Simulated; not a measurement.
# TlO3: a trial structure relaxed, part 3 of 3

Where does TlO3 go from the start given, anti-Na3As type (P6_3/mmc, No. 194)?

DFT r2SCAN, scalar-relativistic, plane waves, PAW.

### Step 4. Full relaxation


Contents of input.yaml:

```yaml
crystal:
  lattice:
    - [3.6165314701, 0.0, 0.0]
    - [-1.8082657351, 3.1320081267, 0.0]
    - [0.0, 0.0, 9.2271322532]
  atoms:
    - { symbol: Tl, position: [0.3333333333, 0.6666666667, 0.25] }
    - { symbol: Tl, position: [0.6666666667, 0.3333333333, 0.75] }
    - { symbol: O, position: [0.0, 0.0, 0.25] }
    - { symbol: O, position: [0.0, 0.0, 0.75] }
    - { symbol: O, position: [0.3333333333, 0.6666666667, 0.5051211823] }
    - { symbol: O, position: [0.6666666667, 0.3333333333, 0.0051211823] }
    - { symbol: O, position: [0.3333333333, 0.6666666667, 0.9948788177] }
    - { symbol: O, position: [0.6666666667, 0.3333333333, 0.4948788177] }
basis:
  ecutwfc: 500
kpoints:
  mp_grid: { grid: [12, 12, 4] }
hamiltonian:
  xc: r2scan
scf:
  occupations: { method: gaussian, width: 0.1 }
output:
  forces: true
  stress: true
  eigenvalues: true
relax:
  adjacent_minimum: "off"
  f_tol: 0.01
  max_steps: 80
  cell: { stress_tol: 0.05 }
```

On the command line:

```bash
$ dft run input.yaml --threads 1 --pin off --max-ram 2560MiB --backend cpu --events-out ev --progress --plain --runs-dir out
```

The program printed:

```text
Warning: RAYON_NUM_THREADS=1 ignored (pool sized by the plan → 1); use --threads N
Engine: dft, x86_64-unknown-linux-gnu
Pseudopotentials: kind: paw
Pseudopotential: Tl, paw, valence charge 13, recommended cutoff 500 eV (meta_gga), Tl.paw
Pseudopotential: O, paw, valence charge 6, recommended cutoff 500 eV (meta_gga), O.paw
Functional definition: r2SCAN
  parameter k0 = 0.174
  parameter k1 = 0.065
  parameter a1 = 4.9479
  exchange = r2scan_x(k0 = k0, k1 = k1, a1 = a1)
  correlation = r2scan_c
Crystal: 8 atoms, lattice volume = 104.516 Å³
Basis set: ecut = 500 eV, 2697 PW (Γ), exchange–correlation on 108×108×288 points (64 copies of the dense FFT grid, shifted against one another)
Bands: 39, of which v1, the nominal top of the filled ones, is band 31 counted from 1 (30 counted from 0)
Symmetry: 24 space group operations
Space group: P63/mmc (ITA 194), of the structure as read, at distance tolerance 4.7e-5 Å
k-points: 57 of 576
Non-local potential: Tl, projectors of the file, l = 0: 2, l = 1: 2, l = 2: 2, l = 3: 1
Non-local potential: O, projectors of the file, l = 0: 2, l = 1: 2, l = 2: 1
PAW form: soft (Blöchl's): semilocal exchange-correlation on the pseudo side does not see the compensation charge
PAW frozen core: Tl, regenerated for the run's functional (the file was generated under x = pbe(κ = 0.804, μ = 0.2195149727645171), c = pbe(β = 0.06672455060314922))
PAW frozen core: O, regenerated for the run's functional (the file was generated under x = pbe(κ = 0.804, μ = 0.2195149727645171), c = pbe(β = 0.06672455060314922))
PAW one-centre angular grid: Tl, 590 points (default); XC on 160 Gauss nodes
PAW one-centre angular grid: O, 302 points (default); XC on 160 Gauss nodes
Initial density: superposition of atomic densities (neutral atoms: chi_scale 0, normalization atom), corrected by the library's trained network
Initial wavefunctions: pseudopotential atomic-orbital guess
Functional: x = r2scan, c = r2scan; τ floored in thin density (d = 2e-4 eV/Å³)
SCF iter   1: F=—  HF=-26308.867081 eV  |F-HF|=—  |Δ(HF+E_count)|=         —  Δρ=1.28e-2  dr2=9.44e-2  dr2_τ=2.44e-1  ethr=1.77e-3  ⟨swp⟩=5.7  Hψ=8475  notcnv=0  defer=2
preconditioner: auto → LDOS  [metal: Δε(μ)=0.012 eV  Ē_g=12.874 eV  σ=0.100 eV  W_gap=0.07  n_scr=36 (ndim 8)  ℏωp=28.6 eV  f_vac=0.029  D(μ)=7.05/eV (n_scr^D=70)  β→1.0]
SCF iter   2: F=—  HF=-26308.931179 eV  |F-HF|=—  |Δ(HF+E_count)|=   6.41e-2  Δρ=5.49e-3  dr2=3.37e-2  dr2_τ=5.14e-3  ethr=1.52e-4  ⟨swp⟩=2.0  Hψ=4656  notcnv=0  defer=156
SCF iter   3: F=—  HF=-26308.915756 eV  |F-HF|=—  |Δ(HF+E_count)|=   1.54e-2  Δρ=1.59e-3  dr2=1.86e-3  dr2_τ=4.34e-4  ethr=5.44e-5  ⟨swp⟩=2.0  Hψ=3790  notcnv=0  defer=156
SCF iter   4: F=—  HF=-26308.915291 eV  |F-HF|=—  |Δ(HF+E_count)|=   4.65e-4  Δρ=3.59e-4  dr2=1.11e-4  dr2_τ=2.37e-5  ethr=3.00e-6  ⟨swp⟩=2.0  Hψ=3543  notcnv=0  defer=156
SCF iter   5: F=—  HF=-26308.915278 eV  |F-HF|=—  |Δ(HF+E_count)|=   1.28e-5  Δρ=7.93e-5  dr2=5.21e-6  dr2_τ=5.96e-7  ethr=1.79e-7  ⟨swp⟩=2.4  Hψ=3779  notcnv=0  defer=156
SCF iter   6: F=—  HF=-26308.915283 eV  |F-HF|=—  |Δ(HF+E_count)|=   4.70e-6  Δρ=2.79e-5  dr2=6.33e-7  dr2_τ=5.54e-8  ethr=8.41e-9  ⟨swp⟩=2.1  Hψ=3035  notcnv=0  defer=156
SCF iter   7: F=-26308.915283 eV  HF=-26308.915283 eV  |F-HF|=2.14e-8  |Δ(HF+E_count)|=   1.38e-7  Δρ=5.50e-6  dr2=3.30e-8  dr2_τ=9.73e-10  ethr=1.61e-10  ⟨swp⟩=8.8  Hψ=9193  notcnv=0
SCF 1 converged in 7 iterations: F = -26308.915283 eV  dr2 = 3.30e-8
relax step   1: F+E_penalty+E_count = -26308.91528279 eV  Δ(F+E_penalty+E_count) = +0.000e0 eV  max|allowed force component| = 4.231e-2 eV/Å  Δτ_max = 0.0000 Å  P = +0.080 GPa  Ω = 104.516 Å³  (7 SCF iters, dr2 threshold 1.00e-7 eV, accepted)
Crystal: 8 atoms, lattice volume = 104.686 Å³
Basis set: ecut = 500 eV, 2709 PW (Γ), exchange–correlation on 108×108×288 points (64 copies of the dense FFT grid, shifted against one another)
Initial density: handed on by an earlier stage of this run
Initial wavefunctions: those handed on with the density
iter 1 solved again at ethr=2.00e-6 eV; its pass at ethr=3.10e-3 eV (dr2=1.24e-3 eV) is discarded
SCF iter   1: F=—  HF=-26308.915091 eV  |F-HF|=—  |Δ(HF+E_count)|=         —  Δρ=2.32e-3  dr2=1.21e-3  dr2_τ=5.01e-3  ethr=2.00e-6  ⟨swp⟩=1.4  Hψ=7784  notcnv=0
preconditioner: auto → LDOS  [metal: Δε(μ)=0.023 eV  Ē_g=12.792 eV  σ=0.100 eV  W_gap=0.13  n_scr=36 (ndim 8)  ℏωp=28.6 eV  f_vac=0.032  D(μ)=7.00/eV (n_scr^D=70)  β→1.0]
SCF iter   2: F=—  HF=-26308.915885 eV  |F-HF|=—  |Δ(HF+E_count)|=   7.95e-4  Δρ=6.02e-4  dr2=1.76e-4  dr2_τ=2.58e-5  ethr=1.95e-6  ⟨swp⟩=2.0  Hψ=3973  notcnv=0
SCF iter   3: F=—  HF=-26308.915824 eV  |F-HF|=—  |Δ(HF+E_count)|=   6.13e-5  Δρ=8.52e-5  dr2=3.79e-6  dr2_τ=8.74e-7  ethr=2.83e-7  ⟨swp⟩=2.0  Hψ=3644  notcnv=0
SCF iter   4: F=—  HF=-26308.915825 eV  |F-HF|=—  |Δ(HF+E_count)|=   8.45e-7  Δρ=4.83e-5  dr2=2.00e-6  dr2_τ=3.28e-7  ethr=3.87e-10  ⟨swp⟩=6.9  Hψ=10195  notcnv=0
SCF iter   5: F=—  HF=-26308.915824 eV  |F-HF|=—  |Δ(HF+E_count)|=   4.04e-7  Δρ=1.84e-5  dr2=2.77e-7  dr2_τ=8.69e-9  ethr=3.23e-9  ⟨swp⟩=2.2  Hψ=2781  notcnv=0
SCF iter   6: F=-26308.915824 eV  HF=-26308.915824 eV  |F-HF|=1.36e-8  |Δ(HF+E_count)|=   5.41e-8  Δρ=4.15e-6  dr2=1.55e-8  dr2_τ=6.28e-10  ethr=3.87e-10  ⟨swp⟩=4.0  Hψ=6547  notcnv=0
SCF 2 converged in 6 iterations: F = -26308.915824 eV  dr2 = 1.55e-8
relax step   2: F+E_penalty+E_count = -26308.91582431 eV  Δ(F+E_penalty+E_count) = -5.415e-4 eV  max|allowed force component| = 2.289e-4 eV/Å  Δτ_max = 0.0059 Å  P = +0.029 GPa  Ω = 104.686 Å³  energy of the carried Pulay correction = -8.373e-5 eV  (6 SCF iters, dr2 threshold 2.40e-7 eV, accepted)
Crystal: 8 atoms, lattice volume = 104.679 Å³
iter 1 solved again at ethr=1.88e-8 eV; its pass at ethr=3.10e-3 eV (dr2=1.16e-5 eV) is discarded
SCF iter   1: F=—  HF=-26308.915830 eV  |F-HF|=—  |Δ(HF+E_count)|=         —  Δρ=1.81e-4  dr2=1.03e-5  dr2_τ=3.81e-5  ethr=1.88e-8  ⟨swp⟩=2.0  Hψ=9613  notcnv=0
SCF iter   2: F=—  HF=-26308.915846 eV  |F-HF|=—  |Δ(HF+E_count)|=   1.64e-5  Δρ=7.18e-5  dr2=3.69e-6  dr2_τ=5.84e-7  ethr=1.66e-8  ⟨swp⟩=2.0  Hψ=3998  notcnv=0
SCF iter   3: F=—  HF=-26308.915845 eV  |F-HF|=—  |Δ(HF+E_count)|=   9.97e-7  Δρ=1.92e-5  dr2=2.78e-7  dr2_τ=4.06e-8  ethr=5.95e-9  ⟨swp⟩=2.2  Hψ=3924  notcnv=0
SCF iter   4: F=-26308.915845 eV  HF=-26308.915845 eV  |F-HF|=1.03e-9  |Δ(HF+E_count)|=   4.49e-8  Δρ=3.16e-6  dr2=4.85e-9  dr2_τ=2.03e-9  ethr=1.91e-11  ⟨swp⟩=3.1  Hψ=9637  notcnv=0
SCF 3 converged in 4 iterations: F = -26308.915845 eV  dr2 = 4.85e-9
relax step   3: F+E_penalty+E_count = -26308.91584502 eV  Δ(F+E_penalty+E_count) = -2.072e-5 eV  max|allowed force component| = 3.195e-4 eV/Å  Δτ_max = 0.0004 Å  P = +0.005 GPa  Ω = 104.679 Å³  energy of the carried Pulay correction = -8.010e-5 eV  (4 SCF iters, dr2 threshold 1.18e-8 eV, accepted)
Initial wavefunctions: pseudopotential atomic-orbital guess (no wavefunctions were taken with the density)
iter 1 solved again at ethr=6.27e-8 eV; its pass at ethr=3.10e-3 eV (dr2=3.89e-5 eV) is discarded
SCF iter   1: F=—  HF=-26308.915948 eV  |F-HF|=—  |Δ(HF+E_count)|=         —  Δρ=1.12e-5  dr2=1.03e-8  dr2_τ=2.01e-8  ethr=6.27e-8  ⟨swp⟩=3.0  Hψ=14695  notcnv=0
SCF iter   2: F=—  HF=-26308.915948 eV  |F-HF|=—  |Δ(HF+E_count)|=   2.13e-7  Δρ=1.41e-6  dr2=1.75e-9  dr2_τ=2.69e-10  ethr=1.67e-11  ⟨swp⟩=2.7  Hψ=4319  notcnv=0
SCF iter   3: F=—  HF=-26308.915948 eV  |F-HF|=—  |Δ(HF+E_count)|=  1.82e-11  Δρ=8.97e-7  dr2=7.67e-10  dr2_τ=1.24e-10  ethr=2.83e-12  ⟨swp⟩=2.0  Hψ=3801  notcnv=0
SCF iter   4: F=—  HF=-26308.915948 eV  |F-HF|=—  |Δ(HF+E_count)|=  1.71e-10  Δρ=3.18e-7  dr2=8.34e-11  dr2_τ=7.83e-12  ethr=1.24e-12  ⟨swp⟩=2.9  Hψ=4010  notcnv=0
SCF iter   5: F=-26308.915948 eV  HF=-26308.915948 eV  |F-HF|=1.46e-11  |Δ(HF+E_count)|=  1.09e-11  Δρ=1.10e-7  dr2=9.86e-12  dr2_τ=1.23e-12  ethr=1.00e-12  ⟨swp⟩=4.1  Hψ=6542  notcnv=0
SCF 4 converged in 5 iterations: F = -26308.915948 eV  dr2 = 9.86e-12
relax step   4: F+E_penalty+E_count = -26308.91594778 eV  Δ(F+E_penalty+E_count) = -1.028e-4 eV  max|allowed force component| = 3.129e-4 eV/Å  Δτ_max = 0.0000 Å  P = +0.005 GPa  Ω = 104.679 Å³  stress off target by 2.62e-2 GPa  SCF on the basis re-selected at this cell (its energy is not comparable with the rows above)  (5 SCF iters)
basis re-selected at this cell: Δ(F+E_penalty+E_count) = -1.028e-4 eV, ΔP = -0.001 GPa vs the last step (what re-selecting the basis moved, of the pressure what is left beyond the Pulay correction that the steps carried, after the strain that the cell walked since its last selection, with what the two solves' SCF thresholds leave and, on support functions, any second-order correction that the steps lacked; it is no measure of the basis error at this ecutwfc). This SCF's stress stands 2.62e-2 GPa from its target on what of the cell is left free (relax.cell.stress_tol is 5.00e-2 GPa) and its largest allowed force component is 3.13e-4 eV/Å (relax.f_tol is 1.00e-2 eV/Å): within both
SCF converged after 5 iterations
Free energy (F): -26308.915948 eV
Harris-Foulkes:  -26308.915948 eV  (|F-HF|=1.46e-11)
Internal energy: -26308.880965 eV  (E = F + TS)
E sigma→0 (E₀):  -26308.898456 eV
Entropy (-TS):   -0.034983 eV (-4.373 meV/atom)
Fermi energy:    6.301352 eV
--- Per-component energies (eV) ---
  E_band       = -116.227135
  E_kinetic    = 1711.887300
  E_local      = -3683.755715  (includes V_loc(G=0)·N_el)
  E_nonlocal   = 927.724604
  E_hartree    = 1296.309438
  E_xc         = -855.047292
  E_vxc        = -918.214193  (∫ρ·V_xc dr)
  E_paw        = -21361.968166  (= ΣΔE_a)
  E_vpaw       = -810.377893  (= ΣTr[D̂ρ^β])
  E_aug_tail   = 0.005397  (compensation charges beyond the density's cutoff)
  E_vtau       = 63.884429  (kinetic-family band-sum trace: ∫τ·v_τ [+ j·A + Jᵃ·Aᵃ] dr)
  E_ewald      = -4345.924408
  E_core_change = 1.887876  (= ΣΔE_core)
  E_smearing   = -0.034983  (= −TS)
  E_closure    = 0.000000  (closes the sum)
  Σ components = -26308.915948   (vs F -26308.915948, Δ=0.00e0)
--- Forces (eV/Å), atoms counted from 1 ---
  atom   1  Tl    -0.00000000     0.00000000     0.00000000
  atom   2  Tl     0.00000000     0.00000000    -0.00000000
  atom   3  O      0.00000000     0.00000000     0.00000000
  atom   4  O     -0.00000000    -0.00000000    -0.00000000
  atom   5  O     -0.00000000    -0.00000000     0.00031288
  atom   6  O      0.00000000    -0.00000000     0.00031288
  atom   7  O     -0.00000000     0.00000000    -0.00031288
  atom   8  O     -0.00000000    -0.00000000    -0.00031288
  max |Σ_I F_I| component: 3.82e-17 eV/Å
--- Stress (GPa, compression-positive) ---
        0.019943      -0.000000      -0.000000
       -0.000000       0.019943      -0.000000
       -0.000000      -0.000000      -0.026245
  P = ⅓ Tr σ = 0.0045 GPa (0.045 kbar)
--- Band table (eV; the first three rows and the last of 57) ---
  k-point 0: bands = ["-13.7321", "-13.4937", "-12.8299", "-12.6575", "-9.7348", "-9.6218", "-4.8064", "-4.8064", "-4.8049", "-4.8049", "-3.6816", "-3.6816", "-3.6459", "-3.6459", "-3.5100", "-3.2226", "1.3920", "1.7582", "2.6320", "2.6320", "2.7791", "2.7791", "4.0048", "5.1202", "5.1210", "5.1671", "5.1671", "5.2435", "5.2435", "5.3236", "6.2406", "6.5691", "6.5691", "6.6329", "6.6329", "8.3701", "15.0942", "17.4960", "17.4960"]
  k-point 1: bands = ["-13.7027", "-13.5363", "-12.7972", "-12.6775", "-9.7176", "-9.6377", "-4.8062", "-4.8062", "-4.8052", "-4.8052", "-3.6764", "-3.6764", "-3.6512", "-3.6512", "-3.4719", "-3.2691", "1.4469", "1.7052", "2.6531", "2.6531", "2.7571", "2.7571", "4.0870", "4.6934", "5.1784", "5.1784", "5.2324", "5.2324", "5.3476", "5.3732", "6.5586", "6.5789", "6.5789", "6.6240", "6.6240", "8.0381", "15.4602", "17.2004", "17.5946"]
  k-point 2: bands = ["-13.6257", "-13.6257", "-12.7314", "-12.7314", "-9.6769", "-9.6769", "-4.8057", "-4.8057", "-4.8057", "-4.8057", "-3.6638", "-3.6638", "-3.6638", "-3.6638", "-3.3747", "-3.3747", "1.5771", "1.5771", "2.7046", "2.7046", "2.7046", "2.7046", "4.3242", "4.3242", "5.2055", "5.2055", "5.2055", "5.2055", "5.3928", "5.3928", "6.6018", "6.6018", "6.6018", "6.6018", "7.2931", "7.2931", "16.2965", "16.2965", "17.8466"]
  k-point 56: bands = ["-12.4236", "-12.4236", "-11.9005", "-11.9005", "-11.8027", "-11.8027", "-4.0842", "-4.0842", "-3.9983", "-3.9983", "-3.9642", "-3.9642", "-3.7398", "-3.7398", "-2.8778", "-2.8778", "0.0874", "0.0874", "1.4227", "1.4227", "1.7337", "1.7337", "3.9531", "3.9531", "5.0121", "5.0121", "5.0255", "5.0255", "5.0424", "5.0424", "5.0572", "5.0572", "8.0805", "8.0805", "11.4000", "11.4000", "15.2765", "15.2765", "16.1481"]
--- Relaxed structure (3 steps of the walk, 3 accepted, 1 SCFs on fresh bases) ---
  F+E_penalty+E_count = -26308.91594778 eV   max|allowed force component| = 3.129e-4 eV/Å   (the final SCF, on the basis selected at the relaxed cell)
  cell:  # Å, volume = 104.6787 Å³
    - [3.6197066474464585, 2.889291142490083e-11, -3.63844053740596e-31]
    - [-1.8098533237482508, 3.134757910921589, -3.9451466418723525e-20]
    - [-6.2877513035849176e-34, -1.1622699670766965e-19, 9.2253124596654]
  atoms:
    - { symbol: Tl, position: [0.3333333333333332, 0.6666666666666666, 0.25] }
    - { symbol: Tl, position: [0.6666666666666665, 0.3333333333333333, 0.7500000000000001] }
    - { symbol: O, position: [4.864477742346823e-33, 5.275242488298163e-33, 0.25] }
    - { symbol: O, position: [-6.518069155535551e-33, -5.139825539083436e-33, 0.7500000000000001] }
    - { symbol: O, position: [0.3333333333333332, 0.6666666666666666, 0.5045298340458517] }
    - { symbol: O, position: [0.6666666666666665, 0.3333333333333333, 0.004529834045851649] }
    - { symbol: O, position: [0.3333333333333332, 0.6666666666666666, 0.9954701659541484] }
    - { symbol: O, position: [0.6666666666666665, 0.3333333333333333, 0.49547016595414833] }
```

It took 73 s on 1 thread of AMD EPYC 7R43 (Zen 3), shared host; peak memory 0.76 GiB.

Relaxation path:

```
step  E - E(step 1) (eV/cell)  largest force component (eV/Å)  pressure (GPa)  volume (Å³)
   1                   0.0000                          0.0423            0.08       104.52
   2                  -0.0005                          0.0002            0.03       104.69
   3                  -0.0006                          0.0003            0.01       104.68
   4                  -0.0007                          0.0003            0.00       104.68
```

Step 1 is the start. Step 4 repeats the geometry before it on a plane-wave basis chosen anew for that cell, so its energy need not be comparable with the rows above.

|  | before | after | change |
| --- | --- | --- | --- |
| a (Å) | 3.617 | 3.620 | +0.1 % |
| b (Å) | 3.617 | 3.620 | +0.1 % |
| c (Å) | 9.227 | 9.225 | 0.0 % |
| volume (Å³/atom) | 13.06 | 13.08 | +0.2 % |
| shortest distance (Å) | 2.088 | 2.090 | +0.1 % |
| space group (0.01 Å) | P6_3/mmc | P6_3/mmc | same |

The run keeps the 24 symmetry operations of the start, so it could not have lowered the symmetry.

### Step 5. The same system, input altered

Edit input.yaml of step 4 so:

```diff
@@ -21,7 +21,7 @@
 scf:
-  occupations: { method: gaussian, width: 0.1 }
+  max_iter: 60
 output:
   forces: true
+  eigenvalues: true
   stress: true
-  eigenvalues: true
 relax:
```

On the command line:

```bash
$ dft run input.yaml --threads 1 --pin off --max-ram 2560MiB --backend cpu --events-out ev --progress --plain --runs-dir out
```

The program printed:

```text
Error: YAML parse error: `scf.occupations.method` is required: fixed only where the cell keeps a band gap throughout the run, explicit beside scf.occupations.values (under evaluate: without them), else a smearing such as fermi_dirac (scf.occupations.width is optional; its entry in the input reference gives the default)
```

Run time: 0.04 s. Hardware: 1 thread of AMD EPYC 7R43 (Zen 3), shared host; peak memory 0.028 GiB.

### Step 6. What went wrong

The program refused the input before any cycle. It says: «`scf.occupations.method` is required: fixed only where the cell keeps a band gap throughout the run, explicit beside scf.occupations.values (under evaluate: without them) ...»

In the input, scf.occupations.method is missing; scf.occupations.width is missing. The input leaves out something that has no default.

Fix: set scf.occupations.method to gaussian and scf.occupations.width to 0.1.

### Step 7. Results

This closing draws on all 3 parts. Changes of volume or cell count from the first structure of part 1.

Formation energies count from the elements, computed with the same settings in runs not shown here.

```
                          quantity                                                                       value
                              cell  a = 3.620 Å, b = 3.620 Å, c = 9.225 Å, α = 90.00°, β = 90.00°, γ = 120.00°
                       space group                                                          P6_3/mmc (No. 194)
                            volume                                                               13.08 Å³/atom
                   gap on the mesh                                                                none (metal)
formation energy from the elements                                                              +0.521 eV/atom
```

What this shows: The space group stayed P6_3/mmc, and from the first guess the volume went from 14.96 to 13.08 Å³/atom. The formation energy of +0.52 eV/atom is positive, so the elements lie lower than this structure; another structure of the compound can lie lower. The runs treat Tl without spin-orbit coupling.
